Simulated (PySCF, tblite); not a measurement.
# C5H6B2F2S: geometry, infrared bands and NMR shifts

Aim: predict the infrared bands and NMR shifts of C5H6B2F2S (`FB(F)CBc1cccs1`).

The runs use tblite 0.8.0 and PySCF 2.14.0, with density-fitted response routines of our own; the level of theory stands in each step. All values are computed, except where a source is named. Atoms are numbered from 0 throughout.

### Step 1. The molecule as given

16 atoms, charge 0, multiplicity 1; geometry from: force field or distance geometry start.

Bonds of the start (Å): F0–B1 1.45, B1–F2 1.43, B1–C3 1.60, C3–B4 1.59, B4–C5 1.55, C5–C6 1.37, C6–C7 1.34, C7–C8 1.36, C8–S9 1.82, S9–C5 1.81, C3–H10 1.10, C3–H11 1.13, B4–H12 1.20, C6–H13 1.12, C7–H14 1.13, C8–H15 1.07.

### Step 2. Optimising the geometry with GFN2-xTB

Job settings and geometry (Å):

```
{"job": {"kind": "relax", "xc": "GFN2-xTB", "basis": "xTB"}, "charge": 0, "multiplicity": 1}
F     -2.796600    -1.003500    -1.760000
B     -2.649100     0.169500    -0.925000
F     -2.779900     1.513500    -1.402500
C     -2.104400    -0.050700     0.566900
B     -0.875700    -1.065100     0.592400
C      0.582400    -0.601300     0.363300
C      1.186600     0.523800     0.846600
C      2.474800     0.781900     0.570400
C      3.192200    -0.074100    -0.203000
S      1.948900    -1.351700    -0.562600
H     -1.874100     0.902200     1.066800
H     -2.933500    -0.516700     1.184800
H     -1.146400    -2.176900     0.952800
H      0.584400     1.220400     1.488100
H      2.967900     1.715800     0.967700
H      4.214800     0.021800    -0.490700
```

Launch:

```sh
$ OMP_NUM_THREADS=1 python probes_run.py task.json out
```

One launch serves the whole session: the jobs run in the order shown.

The log of the run:

```text
step      E/eV     max force
  0    -788.05497    4.592
  1    -788.69772    2.584
  2    -788.99135    1.440
  3    -789.17865    1.731
  4    -789.27094    0.900
  5    -789.32800    0.668
  6    -789.36470    0.699
  7    -789.39748    0.535
  8    -789.42928    0.726
  9    -789.45950    0.599
 10    -789.48029    0.447
 11    -789.49088    0.250
 12    -789.49725    0.272
 13    -789.50480    0.283
 14    -789.51348    0.295
 15    -789.52164    0.229
 16    -789.52803    0.213
 17    -789.53337    0.189
 18    -789.53845    0.183
 19    -789.54288    0.182
 20    -789.54654    0.159
 21    -789.54989    0.157
 22    -789.55334    0.174
 23    -789.55701    0.180
 24    -789.56086    0.176
 25    -789.56491    0.183
 26    -789.56947    0.234
 27    -789.57436    0.219
 28    -789.57872    0.175
 29    -789.58207    0.142
 30    -789.58451    0.120
 31    -789.58640    0.116
 32    -789.58793    0.101
 33    -789.58924    0.086
 34    -789.59064    0.104
 35    -789.59244    0.139
 36    -789.59444    0.132
 37    -789.59612    0.093
 38    -789.59738    0.111
 39    -789.59872    0.109
 40    -789.60124    0.192
 41    -789.60601    0.260
 42    -789.61118    0.240
 43    -789.61748    0.198
 44    -789.62349    0.185
 45    -789.62829    0.179
 46    -789.63175    0.194
 47    -789.62144    0.709
 48    -789.63635    0.125
 49    -789.63870    0.126
 50    -789.64277    0.360
 51    -789.64667    0.119
 52    -789.64822    0.106
 53    -789.65130    0.090
 54    -789.65212    0.070
 55    -789.65328    0.064
 56    -789.65393    0.069
 57    -789.65458    0.063
 58    -789.65501    0.056
 59    -789.65542    0.058
 60    -789.65581    0.049
 61    -789.65626    0.057
 62    -789.65671    0.047
 63    -789.65715    0.057
 64    -789.65762    0.063
 65    -789.65824    0.084
 66    -789.65909    0.111
 67    -789.66010    0.102
 68    -789.66101    0.071
 69    -789.66165    0.061
 70    -789.66204    0.059
 71    -789.66232    0.054
 72    -789.66255    0.039
 73    -789.66277    0.025
 74    -789.66289    0.028
 75    -789.66298    0.030
 76    -789.66305    0.027
 77    -789.66313    0.023
 78    -789.66319    0.027
 79    -789.66325    0.021
 80    -789.66333    0.023
 81    -789.66344    0.027
 82    -789.66363    0.044
 83    -789.66389    0.053
 84    -789.66413    0.040
 85    -789.66431    0.033
 86    -789.66450    0.044
 87    -789.66480    0.056
 88    -789.66529    0.074
 89    -789.66594    0.071
 90    -789.66655    0.062
 91    -789.66700    0.046
 92    -789.66735    0.060
 93    -789.66771    0.048
 94    -789.66810    0.051
 95    -789.66839    0.053
 96    -789.66882    0.056
 97    -789.66923    0.054
 98    -789.66946    0.042
 99    -789.66950    0.043
100    -789.66961    0.018
101    -789.66966    0.021
102    -789.66976    0.034
103    -789.66985    0.039
104    -789.66993    0.034
105    -789.67001    0.025
106    -789.67013    0.025
107    -789.67028    0.035
108    -789.67043    0.036
109    -789.67055    0.033
110    -789.67070    0.027
111    -789.67087    0.027
112    -789.67106    0.042
113    -789.67122    0.038
114    -789.67133    0.022
115    -789.67139    0.019
116    -789.67146    0.020
117    -789.67155    0.028
118    -789.67164    0.026
119    -789.67171    0.023
120    -789.67177    0.018
121    -789.67183    0.018
122    -789.67188    0.017
123    -789.67192    0.022
124    -789.67196    0.022
125    -789.67202    0.025
126    -789.67209    0.026
127    -789.67218    0.024
128    -789.67225    0.024
129    -789.67233    0.027
130    -789.67243    0.032
131    -789.67259    0.040
132    -789.67284    0.041
133    -789.67321    0.044
134    -789.67368    0.047
135    -789.67411    0.047
136    -789.67443    0.036
137    -789.67465    0.025
138    -789.67478    0.033
139    -789.67486    0.027
140    -789.67492    0.027
141    -789.67494    0.013
142    -789.67495    0.004
```

Step by step: (not every step is listed)

```
step  energy from step 0 (eV)  largest force (eV/Å)
   0                   0.0000                4.5922
   1                  -0.6427                2.5836
   2                  -0.9364                1.4398
   3                  -1.1237                1.7311
   4                  -1.2160                0.9005
   5                  -1.2730                0.6676
   6                  -1.3097                0.6993
   7                  -1.3425                0.5352
   8                  -1.3743                0.7256
  20                  -1.4916                0.1585
  32                  -1.5330                0.1010
  44                  -1.5685                0.1845
  56                  -1.5990                0.0691
  68                  -1.6060                0.0707
  80                  -1.6084                0.0229
  92                  -1.6124                0.0598
 104                  -1.6150                0.0339
 116                  -1.6165                0.0198
 128                  -1.6173                0.0242
 137                  -1.6197                0.0254
 138                  -1.6198                0.0329
 139                  -1.6199                0.0275
 140                  -1.6200                0.0271
 141                  -1.6200                0.0128
 142                  -1.6200                0.0041
```

Close pairs (by a distance rule), those that changed most:

```
  bond  before (Å)  after (Å)  change (Å)
 F0–B1       1.447      1.320      -0.127
 C8–S9       1.819      1.707      -0.111
 B1–F2       1.432      1.323      -0.110
 C5–S9       1.813      1.751      -0.062
 C6–C7       1.343      1.401      +0.059
C7–H14       1.128      1.075      -0.053
C6–H13       1.122      1.075      -0.047
C3–H11       1.134      1.088      -0.047
```

The next job starts from the end point, and lists it.

### Step 3. Vibrational analysis with GFN2-xTB

Job settings and geometry (Å):

```
{"job": {"kind": "ir", "xc": "GFN2-xTB", "basis": "xTB"}, "charge": 0, "multiplicity": 1}
F     -3.320311    -0.175060    -1.498240
B     -2.492247     0.366479    -0.624163
F     -2.028017     1.545329    -1.004309
C     -2.057343    -0.332680     0.707461
B     -0.766741    -1.213127     0.402796
C      0.612131    -0.570006     0.365565
C      0.976154     0.757061     0.470131
C      2.353190     0.991386     0.355934
C      3.059867    -0.161130     0.168771
S      2.050828    -1.537522     0.120828
H     -1.831084     0.425868     1.454238
H     -2.863462    -0.963747     1.074668
H     -0.881404    -2.357402     0.184989
H      0.254101     1.541554     0.610361
H      2.806066     1.965330     0.409970
H      4.120673    -0.273389     0.057075
```

The log of the run:

```text
mode    cm-1     km/mol
  1      31.6      0.66
  2      42.4      0.57
  3      44.9      0.38
  4     126.5      0.63
  5     146.2      0.23
  6     205.2      0.93
  7     287.2      1.55
  8     342.7      6.35
  9     425.9      1.91
 10     434.5     30.11
 11     518.5     36.00
 12     529.2      1.74
 13     545.9      2.18
 14     689.2     10.26
 15     706.7     39.02
 16     731.2      8.78
 17     752.1     12.37
 18     775.5     48.14
 19     826.8      3.22
 20     849.5      3.98
 21     859.7     35.60
 22     860.3      1.00
 23     930.1     37.89
 24     984.1     26.49
 25    1030.1      6.82
 26    1077.9      2.05
 27    1094.3    226.77
 28    1104.2    188.48
 29    1180.0     23.90
 30    1220.9    262.75
 31    1252.3    379.04
 32    1269.6    404.62
 33    1345.3     38.19
 34    1416.7    121.60
 35    1457.9      7.05
 36    1517.7     59.87
 37    2645.9     96.70
 38    3013.4     12.47
 39    3023.9     17.89
 40    3125.6     10.21
 41    3136.5     17.29
 42    3157.5      6.40
```

The strongest bands and the atoms that carry them (share of the mass-weighted mode):

```
cm⁻¹  km/mol                               atoms
1094   226.8                  H13 30 %, H14 24 %
1104   188.5         H11 40 %, H10 18 %, C3 18 %
1221   262.8          B4 28 %, H14 16 %, C5 12 %
1252   379.0                    B1 63 %, F2 16 %
1270   404.6                    B1 69 %, F0 18 %
1417   121.6  C7 40 %, C6 25 %, C8 15 %, C5 14 %
1518    59.9  C5 26 %, C6 25 %, C7 22 %, C8 17 %
2646    96.7                            H12 92 %
```

### Step 4. Nuclear shieldings: PBE0/pcSseg-1

The job, as its differences from that of step 3:

```diff
@@ -1,2 +1,2 @@
-{"job": {"kind": "ir", "xc": "GFN2-xTB", "basis": "xTB"}, "charge": 0, "multiplicity": 1}
+{"job": {"kind": "nmr", "xc": "PBE0", "basis": "pcSseg-1"}, "charge": 0, "multiplicity": 1}
 F     -3.320311    -0.175060    -1.498240
```

Method: GIAO PBE0/pcSseg-1 NMR shielding, non-relativistic, gas phase.

The log of the run:

```text
coarse grid: 15120 points
cycle   1  E = -841.0047288663  dE =  1.528e+00  |g| = 6.942e-01  |ddm| = 3.888e+00
cycle   2  E = -840.9461824204  dE =  5.855e-02  |g| = 9.283e-01  |ddm| = 1.072e+00
cycle   3  E = -841.0940372530  dE = -1.479e-01  |g| = 9.880e-02  |ddm| = 6.696e-01
cycle   4  E = -841.0961428718  dE = -2.106e-03  |g| = 4.796e-02  |ddm| = 1.503e-01
cycle   5  E = -841.0967198056  dE = -5.769e-04  |g| = 1.498e-02  |ddm| = 5.417e-02
cycle   6  E = -841.0967704745  dE = -5.067e-05  |g| = 4.179e-03  |ddm| = 1.569e-02
cycle   7  E = -841.0967743952  dE = -3.921e-06  |g| = 1.640e-03  |ddm| = 4.787e-03
final grid: 145648 points
cycle   8  E = -841.1641524846  dE = -6.458e-05  |g| = 8.948e-03  |ddm| = 3.559e-02
cycle   9  E = -841.1641306592  dE =  2.183e-05  |g| = 1.255e-02  |ddm| = 2.032e-02
cycle  10  E = -841.1641717475  dE = -4.109e-05  |g| = 1.844e-03  |ddm| = 1.419e-02
cycle  11  E = -841.1641726517  dE = -9.042e-07  |g| = 4.400e-04  |ddm| = 2.188e-03
cycle  12  E = -841.1641726965  dE = -4.481e-08  |g| = 1.548e-04  |ddm| = 5.298e-04
cycle  13  E = -841.1641727021  dE = -5.554e-09  |g| = 5.864e-05  |ddm| = 2.028e-04
cycle  14  E = -841.1641727029  dE = -8.258e-10  |g| = 2.138e-05  |ddm| = 6.444e-05
converged SCF energy = -841.1641727029

GIAO shielding tensors (ppm)
atom      isotropic    diamagn.    paramagn.     s11        s22        s33       span
  0 F      231.612     464.391    -232.779     52.395    287.094    355.346    302.951
  1 B       72.758     193.503    -120.745     46.679     79.363     92.232     45.553
  2 F      238.346     471.454    -233.109     66.378    290.724    357.936    291.558
  3 C      167.952     259.147     -91.195    128.203    175.782    199.870     71.667
  4 B       38.120     191.881    -153.760    -17.841     10.895    121.307    139.148
  5 C       29.528     260.115    -230.586    -46.521     -2.288    137.394    183.914
  6 C       39.751     253.123    -213.372    -42.838      9.704    152.385    195.223
  7 C       53.554     253.951    -200.397    -27.554     38.723    149.492    177.046
  8 C       34.625     264.268    -229.644    -66.526     26.122    144.278    210.804
  9 S      218.170    1057.352    -839.182     68.661    202.172    383.677    315.017
 10 H       29.641      33.523      -3.882     25.869     29.282     33.772      7.904
 11 H       29.597      28.606       0.991     26.679     27.129     34.982      8.304
 12 H       24.786      30.693      -5.907     21.127     24.133     29.098      7.971
 13 H       23.288      34.350     -11.062     19.784     23.113     26.967      7.183
 14 H       24.191      30.979      -6.789     20.897     24.954     26.720      5.823
 15 H       23.659      30.436      -6.777     21.180     23.179     26.616      5.436
```

It took 78 s on 1 thread of Arm Neoverse N1, shared host; peak memory 0.92 GiB.

The references, computed at this level on geometries of the same kind, shield at (ppm): 1H TMS 31.72, 13C TMS 186.9, 19F CFCl3 170.9, 11B BF3·OEt2 100.1, 33S CS2 504. Their shielding less the atom's gives the shift. The references are single molecules in the gas phase, so shifts against H2O, NH3, PH3, H3PO4 or CFCl3 are not on the usual liquid scales and can be off by tens of ppm. Atoms listed in one row are averaged.

```
   atoms                                          environment  σ (ppm)  δ (ppm)  δ scaled to CDCl3
      C5  substituted aromatic carbon next to the ring sulfur     29.5    157.4              147.3
      C8                  aromatic CH next to the ring sulfur     34.6    152.3              142.3
      C6                                          aromatic CH     39.8    147.2              141.7
      C7                                          aromatic CH     53.6    133.4              128.3
      C3                                sp3 CH2 bonded to 2 B    168.0     19.0               16.6
     H13                           hydrogen on an aromatic CH    23.29     8.43               8.05
     H15   hydrogen on an aromatic CH next to the ring sulfur    23.66     8.06               7.70
     H14                           hydrogen on an aromatic CH    24.19     7.53               7.20
     H12                    hydrogen on a boron bonded to 2 C    24.79     6.93                  –
H10, H11                 hydrogen on an sp3 CH2 bonded to 2 B    29.62     2.10               2.08
  F0, F2                                 fluorine bonded to B    235.0    -64.0                  –
      B4                               boron bonded to 2 C, H     38.1     61.9                  –
      B1                               boron bonded to C, 2 F     72.8     27.3                  –
      S9                                 aromatic ring sulfur      218      286                  –
```

The scaled column applies a straight-line fit of computed shieldings to shifts measured in CDCl3, with any fitted terms for Cl, Br or S neighbours, and one for carbons that bear F (root-mean-square error 0.16 ppm for H, 1.9 ppm for C).

Charges from the same density, by scheme (e):

```
 atoms  Mulliken    IAO  Hirshfeld  ESP fit
F0, F2     -0.29  -0.32      -0.14    -0.31
    B1      0.75   0.74       0.32     0.78
    C3     -0.67  -0.59      -0.22    -0.72
    B4      0.43   0.12       0.13     0.43
    C5     -0.54  -0.28      -0.11    -0.26
    C6     -0.03  -0.13      -0.04     0.07
    C7     -0.04  -0.18      -0.07    -0.34
    C8     -0.26  -0.29      -0.06    -0.11
    S9      0.29   0.37       0.13     0.02
```

Mayer bond orders: F0–B1 1.12, B1–F2 1.09, B1–C3 0.99, C3–B4 0.98, B4–C5 1.01, C5–C6 1.49, C6–C7 1.34, C7–C8 1.50, C8–S9 1.24, S9–C5 1.14.

Ring of atoms C5, C6, C7, C8, S9: NICS(0) -11.5, NICS(1) -11.7, NICS(1)zz -27.8 ppm (means of both faces).

Orbitals, density, ELF and potential are computed afterwards from the orbital file.

Frontier orbitals at PBE0/pcSseg-1, with the share of their density that lies nearest to each atom:

```
orbital  energy (eV)                                   lies on
   HOMO        -7.48                 C5 34 %; C8 27 %; C7 12 %
   LUMO        -2.16  B4 30 %; C6, C8 about 13 % each; S9 11 %
```

ELF in a plane through or near 6 of the atoms.

Ten even steps from ' ' (0.00) to '@' (1.00):
```
                                                        
                                                        
                                                        
                                                        
            ::##**              ..::::..                
          ::@@@@@@--    ++##    --++==::                
          --@@@@@@**..::@@@@--  --====::                
            **@@@@++**++@@@@==    ..::::..              
              ++....@@::::**    ..==##**--              
        ::::::##%%==##--****    ==##@@%%==              
      ::@@@@%%::==--  ++==--##==%%##****::              
      --@@@@@@--++++--**----@@..**%%++==--              
        ####++==##--::%%**##++++::++::::--..            
              ::##::::**--::++##@@##..                  
              ==%%@@%%%%..  %%@@@@@@++                  
              --##@@@@##..  ##@@@@@@##                  
              ..==****==    ::%%@@##..                  
                  ....        ....                      
                                                        
                                                        
```
The map spans 13.3 Å across and 9.7 Å up, centred on the molecule. Atoms in the plane (x, y in Å): B4 (0.9, -1.2), C5 (-0.6, -0.6), C6 (-1.1, 0.6), C7 (-2.4, 0.8), H12 (1.1, -2.3), H14 (-3.0, 1.7).

On the surface of density 0.002 e/bohr³ the electrostatic potential runs from -0.84 V near F0 to 1.42 V near B1.

### Step 5. Summary of results

```
                                                                 quantity                                 value
                                strongest single infrared mode (GFN2-xTB)                 1270 cm⁻¹, 405 km/mol
                                             zero-point energy (GFN2-xTB)                         65.4 kcal/mol
                                   13C shifts against TMS (PBE0/pcSseg-1)  157.4, 152.3, 147.2, 133.4, 19.0 ppm
   1H shifts against TMS (PBE0/pcSseg-1, means over atoms taken as alike)      8.43, 8.06, 7.53, 6.93, 2.10 ppm
19F shifts against CFCl3 (PBE0/pcSseg-1, means over atoms taken as alike)                             -64.0 ppm
                              11B shifts against BF3·OEt2 (PBE0/pcSseg-1)                        61.9, 27.3 ppm
                                   33S shifts against CS2 (PBE0/pcSseg-1)                               286 ppm
                                    surface potential, least and greatest                    -0.84 V and 1.42 V
```

**Reading.** Relaxing lowered the energy by 1.620 eV in 142 steps; the close pair that moved most is F0–B1, from 1.447 to 1.320 Å. All 42 modes are real, so the xTB geometry is a minimum. The strongest single mode, at 1270 cm⁻¹, moves mainly B1. GFN2-xTB is a fitted tight-binding method: band positions and strengths are rough. Its intensities can rank the bands wrongly. At PBE0/pcSseg-1: Shielding is most anisotropic at S9 (span 315 ppm, paramagnetic term -839 ppm). NICS(1)zz of -28 ppm above the planar ring from C5 marks a diatropic (aromatic) ring current. By nearest atom (PBE0/pcSseg-1), the HOMO sits on C5 34 %; C8 27 % and the LUMO on B4 30 %; C6, C8 about 13 % each.
